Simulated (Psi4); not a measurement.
**GaH2ClO (SMILES [OH][GaH][Cl]) at TPSSh/def2-SVPD**

Aim: the vertical ionisation energy of GaH2ClO at TPSSh/def2-SVPD, from 2 runs. 

The calculation is run with Psi4 1.11.

5 further runs of the same task are left out: 2 that didn't finish, 3 set aside as unsound or not needed. Runs told in other sessions of the task aren't counted.

## 1. The structure to begin with

The species is GaH2ClO (5 atoms), meant as a singlet with charge 0. SMILES: `[OH][GaH][Cl]`. The shape is that of a PBE0-D4/def2-TZVP optimisation. This is one conformer, not always the lowest.

Bond lengths: O1–Ga2 1.772 Å, Ga2–Cl3 2.145 Å, O1–H4 0.960 Å, Ga2–H5 1.541 Å. Angles: O1–Ga2–Cl3 115.0°, O1–Ga2–H5 122.5°, Cl3–Ga2–H5 122.5°, Ga2–O1–H4 113.5°.

## 2. Energy and gradient at TPSSh/def2-SVPD

Input file run.py:

```python
import psi4

psi4.set_memory(2200000000)
psi4.set_num_threads(1)
psi4.set_output_file('run.log', False)

mol = psi4.geometry("""
0 1
O     -1.152400     0.516000    -0.496900
Ga     0.470000     0.208100     0.146200
Cl     0.927500    -1.856600     0.504600
H     -1.672300    -0.281800    -0.622300
H      1.477200     1.340600     0.426900
symmetry c1
no_reorient
no_com
""")

options = {'reference': 'rks', 'puream': True, 'e_convergence': 1e-09, 'd_convergence': 1e-08, 'scf_type': 'pk', 'dft_radial_points': 99, 'dft_spherical_points': 590}
psi4.set_options(options)

e_tot, wfn = psi4.gradient("tpssh/def2-SVPD", return_wfn=True)
psi4.oeprop(wfn, "QUADRUPOLE", "WIBERG_LOWDIN_INDICES", "DIPOLE")
print('gradient / Eh bohr^-1')
print(e_tot.np.round(6))
print(f'energy = {wfn.energy():.10f} Eh')
```

Launch:

```console
$ python run.py
```

run.log:

```text
[...]
  Running in c1 symmetry.
[...]
  Nuclear repulsion =  255.054728086578365
[...]
  Multiplicity = 1
[...]
  Nalpha       = 29
  Nbeta        = 29
[...]
    Number of basis functions: 104
[...]
   @RKS iter   1: -2459.16420945118489   -1.38027e+00   2.56734e-02 ADIIS/DIIS
[...]
   @RKS iter  13: -2461.12425402933650   -3.63798e-12   3.65480e-09 DIIS
[...]
    Orbital Energies [Eh]
    ---------------------
    Doubly Occupied:
       1A   -372.302063     2A   -101.358228     3A    -45.758375
       4A    -40.496957     5A    -40.493230     6A    -40.491774
       7A    -19.080047     8A     -9.382253     9A     -7.134747
      10A     -7.129744    11A     -7.128847    12A     -5.477901
      13A     -3.764554    14A     -3.756854    15A     -3.752751
      16A     -0.966735    17A     -0.840634    18A     -0.826039
      19A     -0.823023    20A     -0.822634    21A     -0.815244
      22A     -0.774752    23A     -0.497725    24A     -0.422860
      25A     -0.359286    26A     -0.334194    27A     -0.330469
      28A     -0.309654    29A     -0.306512
[...]
  @RKS Final Energy: -2461.12425402933650
   => Energetics <=
    Nuclear Repulsion Energy =            255.0547280865783648
    One-Electron Energy =               -3931.4804926677165895
    Two-Electron Energy =                1316.9582366153852035
    DFT Exchange-Correlation Energy =    -101.6567260635833776
    Empirical Dispersion Energy =           0.0000000000000000
    VV10 Nonlocal Energy =                  0.0000000000000000
    Total Energy =                      -2461.1242540293364982
[...]
  -Total Gradient:
     Atom            X                  Y                   Z
    ------   -----------------  -----------------  -----------------
       1        0.002712359088    -0.006916655055     0.001645334328
       2       -0.006720537495    -0.007547845561    -0.001871979722
       3       -0.001905783482     0.008120754055    -0.001451437673
       4        0.005602395177     0.005997858023     0.001589860235
       5        0.000329834785     0.000310855105     0.000098289080
[...]
 Multipole Moments:
 ------------------------------------------------------------------------------------
     Multipole            Electronic (a.u.)      Nuclear  (a.u.)        Total (a.u.)
 ------------------------------------------------------------------------------------
 L = 1.  Multiply by 2.5417464519 to convert [e a0] to [Debye]
 Dipole X            :        -39.5216571           39.5391177            0.0174605
 Dipole Y            :         37.8698757          -37.6514702            0.2184055
 Dipole Z            :        -16.9064525           16.8937736           -0.0126789
 Magnitude           :                                                    0.2194688
 L = 2.  Multiply by 1.3450342976 to convert [e a0^2] to [Debye ang]
 Quadrupole XX       :       -158.7362684          132.3978337          -26.3384347
 Quadrupole XY       :        105.0480518         -101.9447669            3.1032849
[...]
```

On the terminal:

```text
gradient / Eh bohr^-1
[[ 2.712e-03 -6.917e-03  1.645e-03]
 [-6.721e-03 -7.548e-03 -1.872e-03]
 [-1.906e-03  8.121e-03 -1.451e-03]
 [ 5.602e-03  5.998e-03  1.590e-03]
 [ 3.300e-04  3.110e-04  9.800e-05]]
energy = -2461.1242540293 Eh
```

It took 59 s on 1 thread of Intel Xeon Platinum 8259CL at 2.50GHz (Skylake/Cascade Lake), shared host; peak memory 1 GiB.

## 3. The doublet cation at the same level

Input file job.json:

```json
{
 "schema_name": "qcschema_input",
 "schema_version": 1,
 "molecule": {
  "schema_name": "qcschema_molecule",
  "schema_version": 2,
  "symbols": ["O", "Ga", "Cl", "H", "H"],
  "geometry": [-2.17772039, 0.97509868, -0.93900491, 0.88817128, 0.39325201, 0.27627796, 1.75272098, -3.50846552, 0.9535558, -3.160189, -0.53252482, -1.17597657, 2.79150343, 2.53336684, 0.80672408],
  "molecular_charge": 1,
  "molecular_multiplicity": 2,
  "fix_symmetry": "c1"
 },
 "driver": "gradient",
 "model": {
  "method": "tpssh",
  "basis": "def2-SVPD"
 },
 "keywords": {
  "reference": "uks",
  "puream": true,
  "e_convergence": 1e-09,
  "d_convergence": 1e-08,
  "scf_type": "pk",
  "dft_radial_points": 99,
  "dft_spherical_points": 590,
  "maxiter": 100
 }
}
```

Launch:

```console
$ psi4 --qcschema job.json -n 1 --memory 2200MB
```

stdout (excerpt; [...] marks lines left out):

```text
[...]
  Running in c1 symmetry.
[...]
  Nuclear repulsion =  255.054728156434265
[...]
  Multiplicity = 2
[...]
  Nalpha       = 29
  Nbeta        = 28
[...]
    Number of basis functions: 104
[...]
   @UKS iter   1: -2458.63787444171203   -8.53933e-01   2.59558e-02 ADIIS/DIIS
[...]
   @UKS iter  34: -2460.71284656945818   -5.72982e-11   6.85860e-09 DIIS
[...]
   @S^2 Observed:                7.583134309E-01
[...]
  @UKS Final Energy: -2460.71284656945818
   => Energetics <=
    Nuclear Repulsion Energy =            255.0547281564342654
    One-Electron Energy =               -3916.4760099413847456
    Two-Electron Energy =                1302.0621850274562803
    DFT Exchange-Correlation Energy =    -101.3537498119639508
    Empirical Dispersion Energy =           0.0000000000000000
    VV10 Nonlocal Energy =                  0.0000000000000000
    Total Energy =                      -2460.7128465694586339
  UHF NO Occupations:
  HONO-2 :   27  A 1.9995188
  HONO-1 :   28  A 1.9968861
[...]
 Multipole Moments:
 ------------------------------------------------------------------------------------
     Multipole            Electronic (a.u.)      Nuclear  (a.u.)        Total (a.u.)
 ------------------------------------------------------------------------------------
 L = 1.  Multiply by 2.5417464519 to convert [e a0] to [Debye]
 Dipole X            :          1.8226458           -1.9985697           -0.1759238
 Dipole Y            :          0.4171279           -0.5554586           -0.1383307
 Dipole Z            :          0.6014276           -0.7081603           -0.1067327
 Magnitude           :                                                    0.2479444
[...]
  -Total Gradient:
     Atom            X                  Y                   Z
    ------   -----------------  -----------------  -----------------
       1        0.011029554910    -0.008619651589     0.004042305461
       2       -0.027477710096    -0.016704526281    -0.005608821545
       3       -0.000337164037     0.013789867299    -0.002231315996
       4        0.018056265951     0.012080355011     0.005619198720
       5       -0.001254764845    -0.000585365047    -0.001814207323
[...]
```

The result, in JSON:

```text
{
 "driver": "gradient",
 "model": {
  "method": "tpssh",
  "basis": "def2-SVPD"
 },
 "success": true,
 "return_result": [0.011029554909914197, -0.008619651589318933, 0.004042305460885413, -0.027477710096161782, -0.01670452628075325, -0.0056088215447231814, -0.00033716403668387906, 0.013789867299492248, -0.002231315996223622, 0.018056265951384876, 0.012080355011423294, 0.0056191987200116394, -0.0012547648451894239, -0.0005853650465112992, -0.0018142073228622352],
 "properties": {
  "calcinfo_nbasis": 104,
  "calcinfo_nmo": 104,
  "calcinfo_nalpha": 29,
  "calcinfo_nbeta": 28,
  "calcinfo_natom": 5,
  "nuclear_repulsion_energy": 255.05472815643427,
  "return_energy": -2460.712846569458,
  "return_gradient": [0.011029554909914197, -0.008619651589318933, 0.004042305460885413, -0.027477710096161782, -0.01670452628075325, -0.0056088215447231814, -0.00033716403668387906, 0.013789867299492248, -0.002231315996223622, 0.018056265951384876, 0.012080355011423294, 0.0056191987200116394, -0.0012547648451894239, -0.0005853650465112992, -0.0018142073228622352],
  "scf_one_electron_energy": -3916.4760099413847,
  "scf_two_electron_energy": 1302.0621850274563,
  "scf_xc_energy": -101.35374981196395,
  "scf_dipole_moment": [-0.1759238065707358, -0.13833068000170123, -0.10673266101617196],
  "scf_total_energy": -2460.712846569458,
  "scf_total_gradient": [0.011029554909914197, -0.008619651589318933, 0.004042305460885413, -0.027477710096161782, -0.01670452628075325, -0.0056088215447231814, -0.00033716403668387906, 0.013789867299492248, -0.002231315996223622, 0.018056265951384876, 0.012080355011423294, 0.0056191987200116394, -0.0012547648451894239, -0.0005853650465112992, -0.0018142073228622352],
  "scf_iterations": 34
 }
}
```

Run time: 3.2 min. Hardware: 1 thread of Intel Xeon Platinum 8259CL at 2.50GHz (Skylake/Cascade Lake), shared host; peak memory 1 GiB.

## 4. Results

Level: TPSSh/def2-SVPD.

| quantity | value |
| --- | --- |
| singlet GaH2ClO: total energy | -2461.12425 Eh |
| singlet GaH2ClO: dipole moment | 0.56 D |
| singlet GaH2ClO: HOMO energy | -8.34 eV |
| singlet GaH2ClO: LUMO energy | -1.57 eV |
| singlet GaH2ClO: HOMO–LUMO gap | 6.77 eV |
| singlet GaH2ClO: largest force on an atom | 0.529 eV/Å |
| doublet cation: total energy | -2460.71285 Eh |
| doublet cation: HOMO energy (highest over α and β) | -14.91 eV |
| doublet cation: LUMO energy (lowest over α and β) | -14.02 eV |
| doublet cation: ⟨S²⟩ | 0.758 |
| doublet cation: largest force on an atom | 1.679 eV/Å |
| vertical ionisation energy (to the doublet cation) | 11.195 eV |

**Reading.** Removing an electron at fixed nuclei costs 11.19 eV (1080 kJ/mol). The largest force (singlet GaH2ClO) is 0.53 eV/Å: the shape isn't a stationary point for this species at this level. The negative HOMO energy of the first species, 8.34 eV, lies 2.85 eV below that difference. With no_com the log's rotational constants are taken about the origin, not the centre of mass, so they aren't the molecule's.
